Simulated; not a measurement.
# YNb4N: what a guessed cell relaxes into, part 3 of 3

The task: take a trial cell of YNb4N to zero force and stress.

DFT PBE, scalar-relativistic, plane waves, PAW. The steps go on from the part before.

### Step 4. Relaxation on the finer mesh

The end of the coarse run is made exact in the group found at a tolerance of 0.06 Å and reduced to its primitive cell.

input.yaml

```yaml
crystal:
  lattice:
    - [5.0539407976, 0.0, 0.0]
    - [0.0, 5.0539407976, 0.0]
    - [0.0, 0.0, 5.0539407976]
  atoms:
    - { symbol: "Y", position: [0.5, 0.5, 0.5] }
    - { symbol: Nb, position: [0.2162202459, 0.2162202459, 0.2162202459] }
    - { symbol: Nb, position: [0.2162202459, 0.7837797541, 0.7837797541] }
    - { symbol: Nb, position: [0.7837797541, 0.7837797541, 0.2162202459] }
    - { symbol: Nb, position: [0.7837797541, 0.2162202459, 0.7837797541] }
    - { symbol: "N", position: [0.0, 0.0, 0.0] }
basis:
  ecutwfc: 420
kpoints:
  mp_grid: { grid: [8, 8, 8] }
hamiltonian:
  xc: pbe
scf:
  occupations: { method: gaussian, width: 0.1 }
output:
  forces: true
  stress: true
  eigenvalues: true
relax:
  adjacent_minimum: "off"
  f_tol: 0.01
  max_steps: 80
  cell: { stress_tol: 0.05 }
```

The run is started by

```sh
dft run input.yaml --threads 1 --pin off --max-ram 2560MiB --backend cpu --events-out ev --progress --plain --runs-dir out
```

What it wrote:

```text
Warning: RAYON_NUM_THREADS=1 ignored (pool sized by the plan → 1); use --threads N
Engine: dft, aarch64-unknown-linux-gnu
Pseudopotentials: kind: paw
Pseudopotential: Y, paw, valence charge 11, recommended cutoff 420 eV (normal), Y.paw
Pseudopotential: Nb, paw, valence charge 13, recommended cutoff 420 eV (normal), Nb.paw
Pseudopotential: N, paw, valence charge 5, recommended cutoff 420 eV (normal), N.paw
Functional definition: PBE
  parameter kappa = 0.804
  parameter beta = 0.06672455060314922
  exchange = pbe_x(kappa = kappa, mu = beta*pi^2/3)
  correlation = pbe_c(beta = beta)
Crystal: 6 atoms, lattice volume = 129.089 Å³
Basis set: ecut = 420 eV, 2517 PW (Γ), exchange–correlation on 72×72×72 points (8 copies of the dense FFT grid, shifted against one another)
Bands: 41, of which v1, the nominal top of the filled ones, is band 34 counted from 1 (33 counted from 0)
Symmetry: 24 space group operations
Space group: P-43m (ITA 215), of the structure as read, at distance tolerance 5.1e-5 Å
k-points: 35 of 512 (time reversal used)
Non-local potential: Y, projectors of the file, l = 0: 3, l = 1: 2, l = 2: 2, l = 3: 1
Non-local potential: Nb, projectors of the file, l = 0: 3, l = 1: 2, l = 2: 2, l = 3: 1
Non-local potential: N, projectors of the file, l = 0: 2, l = 1: 2, l = 2: 1
PAW form: soft (Blöchl's): semilocal exchange-correlation on the pseudo side does not see the compensation charge
PAW one-centre angular grid: Y, 590 points (default); XC on 64 Gauss nodes
PAW one-centre angular grid: Nb, 590 points (default); XC on 64 Gauss nodes
PAW one-centre angular grid: N, 110 points (default); XC on 64 Gauss nodes
Initial density: superposition of atomic densities (neutral atoms: chi_scale 0, normalization atom), corrected by the library's trained network
Initial wavefunctions: pseudopotential atomic-orbital guess
Functional: x = pbe(κ = 0.804, μ = 0.2195149727645171), c = pbe(β = 0.06672455060314922)
SCF iter   1: F=—  HF=-22434.056940 eV  |F-HF|=—  |Δ(HF+E_count)|=         —  Δρ=1.36e-2  dr2=3.02e-1  ethr=1.77e-3  ⟨swp⟩=5.7  Hψ=5727  notcnv=0
preconditioner: auto → Kerker (q_TF=auto, 2.452 Å⁻¹)  [metal: Δε(μ)=0.026 eV  Ē_g=4.572 eV  σ=0.100 eV  W_gap=0.15  n_scr=26 (ndim 8)  ℏωp=17.3 eV  f_vac=0.000  D(μ)=10.32/eV (n_scr^D=122)]
SCF iter   2: F=—  HF=-22434.003476 eV  |F-HF|=—  |Δ(HF+E_count)|=   5.35e-2  Δρ=6.14e-3  dr2=5.95e-2  ethr=4.45e-4  ⟨swp⟩=2.0  Hψ=1818  notcnv=0  defer=1
SCF iter   3: F=—  HF=-22433.993587 eV  |F-HF|=—  |Δ(HF+E_count)|=   9.89e-3  Δρ=1.75e-3  dr2=7.41e-3  ethr=8.75e-5  ⟨swp⟩=2.4  Hψ=1905  notcnv=0  defer=1
SCF iter   4: F=—  HF=-22433.992506 eV  |F-HF|=—  |Δ(HF+E_count)|=   1.08e-3  Δρ=5.69e-4  dr2=5.88e-4  ethr=1.09e-5  ⟨swp⟩=2.0  Hψ=1843  notcnv=0  defer=1
SCF iter   5: F=—  HF=-22433.992389 eV  |F-HF|=—  |Δ(HF+E_count)|=   1.17e-4  Δρ=1.49e-4  dr2=2.78e-5  ethr=8.65e-7  ⟨swp⟩=2.0  Hψ=1900  notcnv=0  defer=1
SCF iter   6: F=—  HF=-22433.992425 eV  |F-HF|=—  |Δ(HF+E_count)|=   3.54e-5  Δρ=2.64e-5  dr2=1.29e-6  ethr=4.09e-8  ⟨swp⟩=2.0  Hψ=1911  notcnv=0  defer=15
SCF iter   7: F=-22433.992425 eV  HF=-22433.992425 eV  |F-HF|=2.58e-8  |Δ(HF+E_count)|=   7.06e-9  Δρ=6.19e-6  dr2=6.31e-8  ethr=1.47e-10  ⟨swp⟩=5.5  Hψ=6179  notcnv=0
SCF 1 converged in 7 iterations: F = -22433.992425 eV  dr2 = 6.31e-8
relax step   1: F+E_penalty+E_count = -22433.99242459 eV  Δ(F+E_penalty+E_count) = +0.000e0 eV  max|allowed force component| = 3.964e-2 eV/Å  Δτ_max = 0.0000 Å  P = +0.194 GPa  Ω = 129.089 Å³  (7 SCF iters, dr2 threshold 1.00e-7 eV, accepted)
Crystal: 6 atoms, lattice volume = 129.723 Å³
Initial density: handed on by an earlier stage of this run
Initial wavefunctions: those handed on with the density
iter 1 solved again at ethr=5.87e-6 eV; its pass at ethr=3.10e-3 eV (dr2=3.99e-3 eV) is discarded
SCF iter   1: F=—  HF=-22433.993724 eV  |F-HF|=—  |Δ(HF+E_count)|=         —  Δρ=9.88e-4  dr2=4.27e-3  ethr=5.87e-6  ⟨swp⟩=1.1  Hψ=5396  notcnv=0
preconditioner: auto → Kerker (q_TF=auto, 2.450 Å⁻¹)  [metal: Δε(μ)=0.006 eV  Ē_g=4.474 eV  σ=0.100 eV  W_gap=0.03  n_scr=26 (ndim 8)  ℏωp=17.3 eV  f_vac=0.000  D(μ)=10.46/eV (n_scr^D=122)]
SCF iter   2: F=—  HF=-22433.993173 eV  |F-HF|=—  |Δ(HF+E_count)|=   5.50e-4  Δρ=4.86e-4  dr2=1.05e-3  ethr=5.87e-6  ⟨swp⟩=2.0  Hψ=1619  notcnv=0
SCF iter   3: F=—  HF=-22433.993010 eV  |F-HF|=—  |Δ(HF+E_count)|=   1.63e-4  Δρ=8.48e-5  dr2=9.70e-6  ethr=1.55e-6  ⟨swp⟩=2.0  Hψ=1790  notcnv=0
SCF iter   4: F=—  HF=-22433.993043 eV  |F-HF|=—  |Δ(HF+E_count)|=   3.34e-5  Δρ=3.07e-5  dr2=1.82e-6  ethr=1.43e-8  ⟨swp⟩=3.0  Hψ=2916  notcnv=0
SCF iter   5: F=—  HF=-22433.993043 eV  |F-HF|=—  |Δ(HF+E_count)|=   2.48e-7  Δρ=1.28e-5  dr2=2.30e-7  ethr=2.67e-9  ⟨swp⟩=2.0  Hψ=1926  notcnv=0
SCF iter   6: F=-22433.993043 eV  HF=-22433.993043 eV  |F-HF|=1.51e-8  |Δ(HF+E_count)|=   1.95e-8  Δρ=3.39e-6  dr2=2.34e-8  ethr=1.44e-10  ⟨swp⟩=5.9  Hψ=5081  notcnv=0
SCF 2 converged in 6 iterations: F = -22433.993043 eV  dr2 = 2.34e-8
relax step   2: F+E_penalty+E_count = -22433.99304301 eV  Δ(F+E_penalty+E_count) = -6.184e-4 eV  max|allowed force component| = 1.406e-2 eV/Å  Δτ_max = 0.0037 Å  P = -0.060 GPa  Ω = 129.723 Å³  energy of the carried Pulay correction = -3.292e-4 eV  (6 SCF iters, dr2 threshold 9.82e-8 eV, accepted)
Crystal: 6 atoms, lattice volume = 129.688 Å³
iter 1 solved again at ethr=1.96e-7 eV; its pass at ethr=3.10e-3 eV (dr2=1.33e-4 eV) is discarded
SCF iter   1: F=—  HF=-22433.993078 eV  |F-HF|=—  |Δ(HF+E_count)|=         —  Δρ=2.51e-4  dr2=1.38e-4  ethr=1.96e-7  ⟨swp⟩=1.0  Hψ=5421  notcnv=0
preconditioner: auto → Kerker (q_TF=auto, 2.450 Å⁻¹)  [metal: Δε(μ)=0.015 eV  Ē_g=4.476 eV  σ=0.100 eV  W_gap=0.08  n_scr=26 (ndim 8)  ℏωp=17.3 eV  f_vac=0.000  D(μ)=10.50/eV (n_scr^D=122)]
SCF iter   2: F=—  HF=-22433.993056 eV  |F-HF|=—  |Δ(HF+E_count)|=   2.17e-5  Δρ=8.64e-5  dr2=2.13e-5  ethr=1.96e-7  ⟨swp⟩=2.0  Hψ=1700  notcnv=0
SCF iter   3: F=—  HF=-22433.993088 eV  |F-HF|=—  |Δ(HF+E_count)|=   3.19e-5  Δρ=2.58e-5  dr2=1.36e-6  ethr=3.13e-8  ⟨swp⟩=2.0  Hψ=1880  notcnv=0
SCF iter   4: F=—  HF=-22433.993089 eV  |F-HF|=—  |Δ(HF+E_count)|=   9.00e-7  Δρ=7.92e-6  dr2=9.84e-8  ethr=2.00e-9  ⟨swp⟩=2.0  Hψ=1764  notcnv=0
iter 5 did not close the SCF: its close was put off for the readings that it lacked (scf_convergence_deferred on its scf_iter line)
SCF iter   5: F=-22433.993089 eV  HF=-22433.993089 eV  |F-HF|=7.97e-10  |Δ(HF+E_count)|=   4.89e-9  Δρ=1.53e-6  dr2=3.71e-9  ethr=1.45e-10  ⟨swp⟩=2.0  Hψ=1907  notcnv=0
SCF iter   6: F=-22433.993089 eV  HF=-22433.993089 eV  |F-HF|=9.09e-11  |Δ(HF+E_count)|=  7.28e-12  Δρ=3.17e-7  dr2=2.21e-10  ethr=5.45e-12  ⟨swp⟩=2.1  Hψ=4583  notcnv=0
SCF 3 converged in 6 iterations: F = -22433.993089 eV  dr2 = 2.21e-10
relax step   3: F+E_penalty+E_count = -22433.99308892 eV  Δ(F+E_penalty+E_count) = -4.591e-5 eV  max|allowed force component| = 6.683e-3 eV/Å  Δτ_max = 0.0010 Å  P = +0.044 GPa  Ω = 129.688 Å³  energy of the carried Pulay correction = -3.110e-4 eV  (6 SCF iters, dr2 threshold 1.24e-8 eV, accepted)
Initial wavefunctions: pseudopotential atomic-orbital guess (no wavefunctions were taken with the density)
iter 1 solved again at ethr=9.17e-8 eV; its pass at ethr=3.10e-3 eV (dr2=6.24e-5 eV) is discarded
SCF iter   1: F=—  HF=-22433.993361 eV  |F-HF|=—  |Δ(HF+E_count)|=         —  Δρ=1.62e-5  dr2=2.51e-8  ethr=9.17e-8  ⟨swp⟩=3.3  Hψ=9303  notcnv=0
preconditioner: auto → Kerker (q_TF=auto, 2.450 Å⁻¹)  [metal: Δε(μ)=0.015 eV  Ē_g=4.475 eV  σ=0.100 eV  W_gap=0.08  n_scr=26 (ndim 8)  ℏωp=17.3 eV  f_vac=0.000  D(μ)=10.51/eV (n_scr^D=122)]
SCF iter   2: F=—  HF=-22433.993400 eV  |F-HF|=—  |Δ(HF+E_count)|=   3.98e-5  Δρ=8.19e-6  dr2=6.44e-9  ethr=3.69e-11  ⟨swp⟩=2.9  Hψ=2937  notcnv=0
SCF iter   3: F=—  HF=-22433.993401 eV  |F-HF|=—  |Δ(HF+E_count)|=   2.17e-7  Δρ=1.63e-6  dr2=3.30e-9  ethr=9.48e-12  ⟨swp⟩=2.0  Hψ=2368  notcnv=0
SCF iter   4: F=—  HF=-22433.993401 eV  |F-HF|=—  |Δ(HF+E_count)|=  6.62e-10  Δρ=8.26e-7  dr2=6.54e-10  ethr=4.85e-12  ⟨swp⟩=2.0  Hψ=1584  notcnv=0
iter 5 did not close the SCF: its close was put off for the readings that it lacked (scf_convergence_deferred on its scf_iter line)
SCF iter   5: F=-22433.993401 eV  HF=-22433.993401 eV  |F-HF|=7.28e-12  |Δ(HF+E_count)|=  2.91e-10  Δρ=6.50e-8  dr2=6.53e-12  ethr=1.00e-12  ⟨swp⟩=2.0  Hψ=1811  notcnv=0
SCF iter   6: F=-22433.993401 eV  HF=-22433.993401 eV  |F-HF|=0.00e0  |Δ(HF+E_count)|=    0.00e0  Δρ=3.24e-8  dr2=2.16e-12  ethr=1.00e-12  ⟨swp⟩=3.1  Hψ=4235  notcnv=0
SCF 4 converged in 6 iterations: F = -22433.993401 eV  dr2 = 2.16e-12
relax step   4: F+E_penalty+E_count = -22433.99340067 eV  Δ(F+E_penalty+E_count) = -3.117e-4 eV  max|allowed force component| = 6.698e-3 eV/Å  Δτ_max = 0.0000 Å  P = +0.047 GPa  Ω = 129.688 Å³  stress off target by 4.70e-2 GPa  SCF on the basis re-selected at this cell (its energy is not comparable with the rows above)  (6 SCF iters)
basis re-selected at this cell: Δ(F+E_penalty+E_count) = -3.117e-4 eV, ΔP = +0.003 GPa vs the last step (what re-selecting the basis moved, of the pressure what is left beyond the Pulay correction that the steps carried, after the strain that the cell walked since its last selection, with what the two solves' SCF thresholds leave and, on support functions, any second-order correction that the steps lacked; it is no measure of the basis error at this ecutwfc). This SCF's stress stands 4.70e-2 GPa from its target on what of the cell is left free (relax.cell.stress_tol is 5.00e-2 GPa) and its largest allowed force component is 6.70e-3 eV/Å (relax.f_tol is 1.00e-2 eV/Å): within both
SCF converged after 6 iterations
Free energy (F): -22433.993401 eV
Harris-Foulkes:  -22433.993401 eV  (|F-HF|=0.00e0)
Internal energy: -22433.940837 eV  (E = F + TS)
E sigma→0 (E₀):  -22433.967119 eV
Entropy (-TS):   -0.052564 eV (-8.761 meV/atom)
Fermi energy:    12.543227 eV
--- Per-component energies (eV) ---
  E_band       = -670.135510
  E_kinetic    = 2015.510384
  E_local      = -4883.137785  (includes V_loc(G=0)·N_el)
  E_nonlocal   = 584.008843
  E_hartree    = 1619.169988
  E_xc         = -929.737838
  E_vxc        = -1119.762505  (∫ρ·V_xc dr)
  E_paw        = -15248.918160  (= ΣΔE_a)
  E_vpaw       = -505.094578  (= ΣTr[D̂ρ^β])
  E_aug_tail   = 0.000139  (compensation charges beyond the density's cutoff)
  E_ewald      = -5590.836407
  E_smearing   = -0.052564  (= −TS)
  E_closure    = -0.000000  (closes the sum)
  Σ components = -22433.993401   (vs F -22433.993401, Δ=0.00e0)
--- Forces (eV/Å), atoms counted from 1 ---
  atom   1  Y     -0.00000000     0.00000000     0.00000000
  atom   2  Nb     0.00669835     0.00669835     0.00669835
  atom   3  Nb     0.00669835    -0.00669835    -0.00669835
  atom   4  Nb    -0.00669835    -0.00669835     0.00669835
  atom   5  Nb    -0.00669835     0.00669835    -0.00669835
  atom   6  N      0.00000000     0.00000000     0.00000000
  max |Σ_I F_I| component: 1.41e-16 eV/Å
--- Stress (GPa, compression-positive) ---
        0.047015       0.000000       0.000000
        0.000000       0.047015      -0.000000
        0.000000      -0.000000       0.047015
  P = ⅓ Tr σ = 0.0470 GPa (0.470 kbar)
--- Band table (eV; the first three rows and the last of 35) ---
  k-point 0: bands = ["-42.9314", "-42.8619", "-42.8619", "-42.8619", "-29.7364", "-19.8346", "-19.3705", "-19.3705", "-19.3705", "-18.9632", "-18.9632", "-18.8005", "-18.8005", "-18.8005", "-18.7850", "-18.7850", "-18.7850", "-9.8596", "-9.8596", "-9.8596", "-3.1663", "6.1137", "6.1137", "6.1137", "7.8949", "9.7606", "9.7606", "10.1042", "10.1042", "10.1042", "11.9338", "11.9338", "12.9562", "12.9562", "12.9562", "13.7410", "14.0238", "14.0238", "14.0238", "14.4001", "14.4001"]
  k-point 1: bands = ["-42.9302", "-42.8631", "-42.8619", "-42.8619", "-29.7362", "-19.8612", "-19.3700", "-19.3700", "-19.3422", "-18.9600", "-18.9578", "-18.8078", "-18.8078", "-18.8057", "-18.7882", "-18.7786", "-18.7786", "-9.8676", "-9.8585", "-9.8585", "-3.1551", "6.0825", "6.0990", "6.0990", "8.0104", "9.8092", "9.8154", "10.2099", "10.2168", "10.2168", "11.8330", "11.8904", "12.6797", "12.9793", "12.9793", "13.6370", "13.8772", "13.9056", "13.9056", "14.2064", "14.3500"]
  k-point 2: bands = ["-42.9272", "-42.8662", "-42.8619", "-42.8619", "-29.7357", "-19.9157", "-19.3686", "-19.3686", "-19.2840", "-18.9518", "-18.9415", "-18.8211", "-18.8185", "-18.8185", "-18.7967", "-18.7703", "-18.7703", "-9.8870", "-9.8558", "-9.8558", "-3.1282", "6.0149", "6.0648", "6.0648", "8.3302", "9.8995", "9.9710", "10.5026", "10.5321", "10.5321", "11.5856", "11.7211", "12.1701", "12.9719", "12.9719", "13.2392", "13.6447", "13.6447", "13.6771", "14.1282", "14.1925"]
  k-point 34: bands = ["-42.9163", "-42.8669", "-42.8669", "-42.8669", "-29.7366", "-19.8394", "-19.3876", "-19.3876", "-19.3876", "-18.9094", "-18.9094", "-18.9094", "-18.8326", "-18.8326", "-18.7482", "-18.7482", "-18.7482", "-9.8603", "-9.8603", "-9.8603", "-3.1482", "6.1793", "6.1793", "6.1793", "10.0856", "10.0856", "10.0856", "10.7382", "10.7382", "11.5112", "11.5112", "11.5112", "12.5291", "12.5601", "12.5601", "12.5601", "12.8236", "12.8236", "12.8236", "14.3402", "14.3402"]
--- Relaxed structure (3 steps of the walk, 3 accepted, 1 SCFs on fresh bases) ---
  F+E_penalty+E_count = -22433.99340067 eV   max|allowed force component| = 6.698e-3 eV/Å   (the final SCF, on the basis selected at the relaxed cell)
  cell:  # Å, volume = 129.6882 Å³
    - [5.061744129926123, -3.209883240645393e-34, -7.703719777548943e-34]
    - [-7.0617431294198645e-34, 5.061744129926123, -5.328406179471352e-33]
    - [-7.703719777548943e-34, -5.328406179471352e-33, 5.061744129926123]
  atoms:
    - { symbol: Y, position: [0.5, 0.5, 0.5] }
    - { symbol: Nb, position: [0.21568397940621709, 0.21568397940621709, 0.21568397940621709] }
    - { symbol: Nb, position: [0.21568397940621709, 0.7843160205937828, 0.7843160205937828] }
    - { symbol: Nb, position: [0.7843160205937828, 0.7843160205937828, 0.21568397940621709] }
    - { symbol: Nb, position: [0.7843160205937828, 0.21568397940621709, 0.7843160205937828] }
    - { symbol: N, position: [-2.1452609278691695e-20, 2.1452609278691265e-20, 3.575434879781894e-21] }
```

It took 84 s on 1 thread of Arm Neoverse V1, shared host; peak memory 0.44 GiB.

The steps of the relaxation:

```
step  energy from step 1 (eV/cell)  largest force component (eV/Å)  pressure (GPa)  volume (Å³)
   1                        0.0000                          0.0396            0.19       129.09
   2                       -0.0006                          0.0141           -0.06       129.72
   3                       -0.0007                          0.0067            0.04       129.69
   4                       -0.0010                          0.0067            0.05       129.69
```

Step 1 is the start. Step 4 repeats the geometry before it on a plane-wave basis chosen anew for that cell, so its energy need not be comparable with the rows above.

|  | before | after | change |
| --- | --- | --- | --- |
| a (Å) | 5.054 | 5.062 | +0.2 % |
| b (Å) | 5.054 | 5.062 | +0.2 % |
| c (Å) | 5.054 | 5.062 | +0.2 % |
| volume (Å³/atom) | 21.51 | 21.61 | +0.5 % |
| shortest distance (Å) | 1.893 | 1.891 | -0.1 % |
| space group (0.01 Å) | P-43m | P-43m | same |

Forces and stress were held to the start's 24 operations: a distortion of lower symmetry was not tested.

### Step 5. What came out

The summary covers parts 1 to 3. Changes of volume or cell count from the first structure of part 1.

| quantity | value |
| --- | --- |
| symmetry at the end (tolerance 0.05 Å) | space group P-43m (No. 215) |
| conventional cell | a = 5.062 Å, b = 5.062 Å, c = 5.062 Å, α = 90.00°, β = 90.00°, γ = 90.00° |
| volume | 21.61 Å³/atom |
| energy over the elements (uncorrected; H, N, O, F and Cl as molecules) | +1.31 eV/atom |
| gap on the mesh | none (metal) |

What this shows: The space group P-43m (No. 215) is kept, and the volume per atom grows by 55.1 % from the first guess. The formation energy is positive, so the separate elements lie lower. No finished test with a distortion of lower symmetry is shown, so the end may be a saddle point. Where forces pass 15 eV/Å atoms stand far too close, the PAW spheres overlap strongly and those numbers are rough. Other magnetic orders were not searched.
